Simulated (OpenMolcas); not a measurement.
# V²⁺ with 4 ligands (bromide): CASSCF and CASPT2 levels and susceptibility

Which state of V²⁺ lies lowest among these ligands, how large is the field, and what χT follows?

Program: OpenMolcas 26.06. Level of theory: state-averaged CASSCF and CASPT2, spin-orbit coupling by RASSI with atomic mean-field integrals. These are calculated values, not measurements, unless marked.

## 1. The atom as given

```
Species                           : V²⁺ (vanadium, Z = 23, 21 electrons)
Basis                             : ANO-RCC-VDZP [5s4p2d1f], 142 functions with the ligands
Scalar Hamiltonian                : DKH2, point nucleus
Inactive shells                   : 1s 2s 2p 3s 3p of the metal, and all ligand shells
Active space                      : 3 electrons in 5 orbitals (3d)
Some configurations of this space : 3d³
Orbitals                          : optimised for each spin and parity, averaged over all roots
```

The outer shells:

3d3
```
3d [↑ ][↑ ][↑ ][  ][  ]
```

V²⁺ is taken with 4 ligands (bromide) in tetrahedron coordination (Td) at 2.4 Å. A charge of +0.5 e stands 2.6 Å behind each ligand. Ligand basis ANO-RCC-VDZP. The distances are assumed, not relaxed.

```xyz
5

V     0.0000    0.0000    0.0000
Br    1.3856    1.3856    1.3856
Br    1.3856   -1.3856   -1.3856
Br   -1.3856    1.3856   -1.3856
Br   -1.3856   -1.3856    1.3856
```

Each step is its own input file, run in one work folder so that later steps find the files of earlier ones. Labels, J, g values, rates, χT and fits are worked out afterwards by a script from the matrices that RASSI stores.

## 2. One- and two-electron integrals

The input, a.inp:

```
&GATEWAY
Coord
5

V 0.0 0.0 0.0
Br 1.385641 1.385641 1.385641
Br 1.385641 -1.385641 -1.385641
Br -1.385641 1.385641 -1.385641
Br -1.385641 -1.385641 1.385641
Basis=V.ANO-RCC-VDZP,Br.ANO-RCC-VDZP
Group=NoSym
NoMove
AngMom=0.0 0.0 0.0
AMFI
RICD
XField
4 Angstrom 0
2.886752 2.886752 2.886752 0.500000
2.886752 -2.886752 -2.886752 0.500000
-2.886752 2.886752 -2.886752 0.500000
-2.886752 -2.886752 2.886752 0.500000
&SEWARD
```

Started as:

```sh
$ OMP_NUM_THREADS=1 MOLCAS_MEM=2457 MOLCAS_PROJECT=a pymolcas a.inp > a.log
```

The program printed:

```text
Basis set label: V.ANO-RCC...5S4P2D1F.

      Electronic valence basis set:
      ------------------
      Associated Effective Charge  23.000000 au
      Associated Actual Charge     23.000000 au
      Nuclear Model: Point charge

      Shell  nPrim  nBasis  Cartesian Spherical Contaminant
         s      21       5        X
         p      15       4        X
         d      10       2                 X
         f       6       1                 X
                  Relativistic Douglas-Kroll-Hess integrals:
                    - DKH order of Hamiltonian: 2
                    - DKH order of Properties : 0
                  Atomic mean-field integrals
```

## 3. CASSCF: quartets, 10 roots

The input, a.inp:

```
&RASSCF
FileOrb=start.orb
Symmetry=1
Spin=4
nActEl=3 0 0
Inactive=81
Ras2=5
CIRoot=10 10 1
SDav=10
CIMx=300
Iter=150 100
PrWF=0.3
OrbListing=Nothing
MaxOrb=0
LevShft=1.0
>>> COPY $Project.JobIph JOB001
```

start.orb holds start orbitals that the driver prepared beforehand, or those of the step before.

The program printed, shortened:

```text
[...]
      Number of active orbitals                  5
[...]
      Spin quantum number                      1.5
[...]
      Active orbitals                            5
[...]
      Number of CSFs                            10
      Number of root(s) required                10
[...]
      Convergence after 18 iterations
[...]
      Natural orbitals and occupation numbers for root  1
      sym 1:   1.000000   0.989285   0.010715   0.989285   0.010715
      Natural orbitals and occupation numbers for root  2
      sym 1:   0.049284   0.049284   1.000000   0.950716   0.950716
      Natural orbitals and occupation numbers for root  3
      sym 1:   0.971850   0.028150   1.000000   0.971850   0.028150
::    RASSCF root number  1 Total energy: -11366.20529479
::    RASSCF root number  2 Total energy: -11366.20529479
::    RASSCF root number  3 Total energy: -11366.20529479
[...]
::    RASSCF root number  7 Total energy: -11366.17699042
::    RASSCF root number  8 Total energy: -11366.13571618
::    RASSCF root number  9 Total energy: -11366.13571618
::    RASSCF root number 10 Total energy: -11366.13571618
```

## 4. CASSCF: doublets, 40 roots

The input, a.inp:

```
&RASSCF
FileOrb=start.orb
Symmetry=1
Spin=2
nActEl=3 0 0
Inactive=81
Ras2=5
CIRoot=40 40 1
SDav=40
CIMx=300
Iter=150 100
PrWF=0.3
OrbListing=Nothing
MaxOrb=0
LevShft=1.0
>>> COPY $Project.JobIph JOB002
```

Started as:

```sh
$ OMP_NUM_THREADS=1 MOLCAS_MEM=2457 MOLCAS_PROJECT=a pymolcas a.inp > a.log
```

The program printed, shortened:

```text
[...]
      Number of active orbitals                  5
[...]
      Spin quantum number                      0.5
[...]
      Active orbitals                            5
[...]
      Number of CSFs                            40
      Number of root(s) required                40
[...]
      Convergence after 12 iterations
[...]
      Natural orbitals and occupation numbers for root  1
      sym 1:   0.070164   0.105303   1.739176   0.956291   0.129066
      Natural orbitals and occupation numbers for root  2
      sym 1:   1.739176   0.097719   0.132858   0.956291   0.073956
      Natural orbitals and occupation numbers for root  3
      sym 1:   0.884435   0.243697   0.944423   0.149575   0.777870
::    RASSCF root number  1 Total energy: -11366.14943444
::    RASSCF root number  2 Total energy: -11366.14943444
::    RASSCF root number  3 Total energy: -11366.14029767
[...]
::    RASSCF root number 27 Total energy: -11366.10239387
::    RASSCF root number 28 Total energy: -11366.10239387
::    RASSCF root number 29 Total energy: -11366.05922211
::    RASSCF root number 30 Total energy: -11366.05922211
```

## 5. State interaction with spin-orbit coupling

The input, a.inp:

```
&RASSI
NrOfJobIphs=2 10 40
1 2 3 4 5 6 7 8 9 10
1 2 3 4 5 6 7 8 9 10 11 12 13 14 15 16 17 18 19 20 21 22 23 24 25 26 27
28 29 30 31 32 33 34 35 36 37 38 39 40
IphNames
JOB001
JOB002
EJob
SpinOrbit
DIPRint=1.0
SOCoupling=1000.0
Subsets=2
Property=9
'ANGMOM' 1 'ANGMOM' 2 'ANGMOM' 3 'MLTPL  1' 1 'MLTPL  1' 2 'MLTPL  1' 3
'AMFI' 1 'AMFI' 2 'AMFI' 3
SOProperty=3
'ANGMOM' 1 'ANGMOM' 2 'ANGMOM' 3
```

Started as:

```sh
$ OMP_NUM_THREADS=1 MOLCAS_MEM=2457 MOLCAS_PROJECT=a pymolcas a.inp > a.log
```

The program printed, shortened:

```text
SPIN-FREE ENERGIES:
  (Shifted by EMIN (a.u.) =     -11366.2052947974)
 SF State       Relative EMIN(au)   Rel lowest level(eV)    D:o, cm**(-1)
     1             0.0000000000        0.0000000000              0.0000
     2             0.0000000000        0.0000000000              0.0000
     3             0.0000000000        0.0000000000              0.0000
     4             0.0130802689        0.3559322480           2870.7872
     5             0.0130802689        0.3559322480           2870.7872
     6             0.0130802689        0.3559322480           2870.7872
     7             0.0283043670        0.7702010642           6212.0905
    11             0.0558603530        1.5200376416          12259.9304
    12             0.0558603530        1.5200376416          12259.9304
    13             0.0649971313        1.7686620435          14265.2214
[...]
Eigenvalues of complex Hamiltonian:
   -----------------------------------
  (Shifted by EMIN (a.u.) =     -11366.2052947974)
 SO State       Relative EMIN(au)   Rel lowest level(eV)    D:o, cm**(-1)
     1            -0.0004549812        0.0000000000              0.0000
     2            -0.0004549812        0.0000000000              0.0000
     3            -0.0004549812        0.0000000004              0.0000
     4            -0.0004549812        0.0000000004              0.0000
     5            -0.0003939662        0.0016603026             13.3912
     6            -0.0003939662        0.0016603026             13.3912
     7             0.0002069551        0.0180122029            145.2782
     8             0.0002069551        0.0180122029            145.2782
     9             0.0002069550        0.0180122019            145.2782
    10             0.0002069550        0.0180122019            145.2782
    11             0.0006021685        0.0287665080            232.0175
[...]
```

Time for these steps: 55 s (1 thread of Arm Neoverse V2, shared host).

States without spin-orbit coupling:

| state | degeneracy | E (cm-1) |
| --- | --- | --- |
| 4T1 | 3 | 0 |
| 4T2 | 3 | 2871 |
| 4A2 | 1 | 6212 |
| 2E | 2 | 12260 |
| 2T1 | 3 | 14265 |
| 2T2 | 3 | 14469 |
| 4T1 | 3 | 15271 |
| 2A1 | 1 | 15631 |
| 2T1 | 3 | 18283 |
| 2T2 | 3 | 19456 |
| 2T1 | 3 | 19557 |
| 2E | 2 | 20321 |
| 2T1 | 3 | 21944 |
| 2E | 2 | 22400 |
| 2T2 | 3 | 22584 |
| 2T1 | 3 | 32059 |
| 2T2 | 3 | 32085 |
| 2A2 | 1 | 32209 |
| 2E | 2 | 49103 |
| 2T2 | 3 | 49184 |

With spin-orbit coupling:

```json
{"E (cm-1)": "0.0", "Degeneracy": "4", "Label": "Γ8", "2S+1": "4", "g": ""}
{"E (cm-1)": "13.4", "Degeneracy": "2", "Label": "Γ7", "2S+1": "4", "g": "1.27 1.27 1.27"}
{"E (cm-1)": "145.3", "Degeneracy": "4", "Label": "Γ8", "2S+1": "4", "g": ""}
{"E (cm-1)": "232.0", "Degeneracy": "2", "Label": "Γ6", "2S+1": "4", "g": "4.05 4.05 4.05"}
{"E (cm-1)": "2941", "Degeneracy": "2", "Label": "Γ7", "2S+1": "4", "g": "3.18 3.18 3.18"}
{"E (cm-1)": "2949", "Degeneracy": "4", "Label": "Γ8", "2S+1": "4", "g": ""}
{"E (cm-1)": "2989", "Degeneracy": "2", "Label": "Γ6", "2S+1": "4", "g": "2.15 2.15 2.15"}
{"E (cm-1)": "2999", "Degeneracy": "4", "Label": "Γ8", "2S+1": "4", "g": ""}
{"E (cm-1)": "6321", "Degeneracy": "4", "Label": "Γ8", "2S+1": "4", "g": ""}
{"E (cm-1)": "12350", "Degeneracy": "4", "Label": "Γ8", "2S+1": "2", "g": ""}
{"E (cm-1)": "14313", "Degeneracy": "2", "Label": "Γ6", "2S+1": "2", "g": "0.47 0.47 0.47"}
{"E (cm-1)": "14365", "Degeneracy": "4", "Label": "Γ8", "2S+1": "2", "g": ""}
{"E (cm-1)": "14484", "Degeneracy": "2", "Label": "Γ7", "2S+1": "2", "g": "1.88 1.88 1.88"}
{"E (cm-1)": "14633", "Degeneracy": "4", "Label": "Γ8", "2S+1": "2", "g": ""}
{"E (cm-1)": "15254", "Degeneracy": "2", "Label": "Γ6", "2S+1": "4", "g": "2.76 2.76 2.76"}
{"E (cm-1)": "15308", "Degeneracy": "4", "Label": "Γ8", "2S+1": "4", "g": ""}
{"E (cm-1)": "15434", "Degeneracy": "2", "Label": "Γ7", "2S+1": "4", "g": "2.57 2.57 2.57"}
{"E (cm-1)": "15435", "Degeneracy": "4", "Label": "Γ8", "2S+1": "4", "g": ""}
{"E (cm-1)": "15727", "Degeneracy": "2", "Label": "Γ6", "2S+1": "2", "g": "2.09 2.09 2.09"}
{"E (cm-1)": "18333", "Degeneracy": "2", "Label": "Γ6", "2S+1": "2", "g": "1.01 1.01 1.01"}
{"E (cm-1)": "18416", "Degeneracy": "4", "Label": "Γ8", "2S+1": "2", "g": ""}
{"E (cm-1)": "19542", "Degeneracy": "4", "Label": "Γ8", "2S+1": "2", "g": ""}
{"E (cm-1)": "19608", "Degeneracy": "4", "Label": "Γ8", "2S+1": "2", "g": ""}
{"E (cm-1)": "19610", "Degeneracy": "2", "Label": "Γ7", "2S+1": "2", "g": "2.96 2.96 2.96"}
```

Principal g values are given for doublets only; a zero marks a field direction without first-order Zeeman splitting.

Powder χT (cm³ K/mol): 0.35 at 2 K, 0.42 at 5 K, 0.50 at 10 K, 0.61 at 20 K, 0.85 at 50 K, 1.20 at 100 K, 1.45 at 150 K, 1.62 at 200 K, 1.75 at 250 K, 1.84 at 300 K.

A ligand-field fit to the states below 45000 cm-1 gives 10Dq = -3241 cm-1, B = 838 cm-1 and C = 3255 cm-1 (C/B = 3.88), with a deviation of 184 cm-1.

The orbitals of the open shell are 91 to 95 % metal; the Mulliken charge of the metal is +1.15 e.

## 6. CASPT2: IPEA 0.25, imaginary shift 0.1 (42 orbitals frozen, the lowest in energy)

The input, a.inp:

```
>>> COPY JOB001 $Project.JobIph
&CASPT2
Multistate=10 1 2 3 4 5 6 7 8 9 10
NoMult
Frozen=42
IPEA=0.25
Imaginary=0.1
MaxIter=60
WThr=0.0 0.3 0.05
PrWF=0.5
NoMix
>>> COPY JOB002 $Project.JobIph
&CASPT2
Multistate=40 1 2 3 4 5 6 7 8 9 10 11 12 13 14 15 16 17 18 19 20 21 22
23 24 25 26 27 28 29 30 31 32 33 34 35 36 37 38 39 40
NoMult
Frozen=42
IPEA=0.25
Imaginary=0.1
MaxIter=60
WThr=0.0 0.3 0.05
PrWF=0.5
NoMix
```

The program printed, shortened:

```text
[...]
      Active orbitals                            5
[...]
      E2 (Variational):          -0.8575398454
      Total energy:          -11367.0628346428
[...]
::    CASPT2 Root  1     Total energy: -11367.06283464
::    CASPT2 Root  2     Total energy: -11367.06394020
[...]
::    CASPT2 Root 27     Total energy: -11366.98241962
::    CASPT2 Root 28     Total energy: -11366.98241307
::    CASPT2 Root 29     Total energy: -11366.94468499
::    CASPT2 Root 30     Total energy: -11366.94485618
```

Time for this run: 7.5 min (1 thread of Arm Neoverse V2, shared host).

SS-CASPT2: lowest energy less the reference's lowest, -0.8581 hartree; reference weights 0.740 to 0.758.

States without spin-orbit coupling:

| state | degeneracy | E (cm-1) |
| --- | --- | --- |
| 4T1 | 3 | 0 |
| 4T2 | 3 | 2236 |
| 4A2 | 1 | 6941 |
| 2E | 2 | 9983 |
| 2T2 | 3 | 10599 |
| 2T1 | 3 | 10738 |
| 2A1 | 1 | 11791 |
| 4T1 | 3 | 12686 |
| 2T1 | 3 | 13572 |
| 2T2 | 3 | 15216 |
| 2T1 | 3 | 15539 |
| 2E | 2 | 16176 |
| 2T2 | 3 | 17760 |
| 2E | 2 | 18158 |
| 2T1 | 3 | 18581 |
| 2T2 | 3 | 25791 |
| 2T1 | 3 | 25996 |
| 2A2 | 1 | 26043 |
| 2E | 2 | 39570 |
| 2T2 | 3 | 39600 |

With spin-orbit coupling:

```tsv
E (cm-1)	Degeneracy	Label	2S+1	g
0	4	Γ8	4	
17	2	Γ7	4	1.30 1.30 1.30
150	4	Γ8	4	
230	2	Γ6	4	4.02 4.02 4.02
2310	2	Γ7	4	3.20 3.20 3.20
2320	4	Γ8	4	
2360	2	Γ6	4	2.11 2.11 2.11
2370	4	Γ8	4	
7050	4	Γ8	4	
10060	4	Γ8	2	
10620	2	Γ7	2	1.89 1.89 1.89
10740	4	Γ8	2	
10790	2	Γ6	2	0.50 0.50 0.50
10890	4	Γ8	2	
11890	2	Γ6	2	2.13 2.13 2.13
12660	2	Γ6	4	2.72 2.72 2.72
12690	4	Γ8	4	
12850	2	Γ7	4	2.57 2.57 2.57
12850	4	Γ8	4	
13640	2	Γ6	2	1.04 1.04 1.04
13750	4	Γ8	2	
15310	4	Γ8	2	
15380	2	Γ7	2	2.97 2.97 2.97
15590	4	Γ8	2
```

Powder χT (cm³ K/mol): 0.34 at 2 K, 0.40 at 5 K, 0.47 at 10 K, 0.58 at 20 K, 0.83 at 50 K, 1.18 at 100 K, 1.43 at 150 K, 1.61 at 200 K, 1.73 at 250 K, 1.83 at 300 K.

A ligand-field fit to the states below 45000 cm-1 gives 10Dq = -3144 cm-1, B = 692 cm-1 and C = 2407 cm-1 (C/B = 3.48), with a deviation of 412 cm-1.

## 7. The methods side by side

A. CASSCF
B. SS-CASPT2, IPEA 0.25, imaginary shift 0.1 (42 orbitals frozen, the lowest in energy)

| method | ground state | first state of that spin (cm-1) | first gap with spin-orbit (cm-1) | χT at 300 K |
| --- | --- | --- | --- | --- |
| A | 4T1 | 4T2 2871 | 13.4 | 1.84 |
| B | 4T1 | 4T2 2236 | 16.9 | 1.83 |

## 8. Summary of results

```
                                            quantity                                                                                 value
                                              method  SS-CASPT2, IPEA 0.25, imaginary shift 0.1 (42 orbitals frozen, the lowest in energy)
                              spin-free ground state                                                       4T1, 3-fold in its orbital part
first state of the same spin within the active space                                                                      4T2 at 2240 cm⁻¹
                                        lowest level                                                                             4-fold Γ8
                                          next level                                                                             16.9 cm⁻¹
                                         χT at 300 K                                                                        1.83 cm³ K/mol
                           effective moment at 300 K                                                                               3.82 μB
```

Cost by method:

| method | time of its own steps | time with the reference |
| --- | --- | --- |
| A. CASSCF | 55 s | 55 s |
| B. SS-CASPT2, IPEA 0.25, imaginary shift 0.1 (42 orbitals frozen, the lowest in energy) | 7.5 min | 8.4 min |

Times are of one thread on a shared host.

The spin-free ground state (4T1) is 3-fold and keeps the highest spin of the shell. χT at 300 K is 1.83, against 1.88 cm³ K/mol for the spin alone; near agreement at one temperature doesn't show that the orbital moment is quenched. A ligand-field fit to the states below 45000 cm-1 gives 10Dq = -3144 cm-1, B = 692 cm-1 and C = 2407 cm-1 (C/B = 3.48), with a deviation of 412 cm-1. CASPT2 does not keep the components of a term degenerate, and the means are used. The frozen orbitals are chosen by energy, so an outer shell of the metal can be frozen while a deeper shell elsewhere is correlated. The bonds are covalent and no ligand orbital is active, so the numbers are rough.
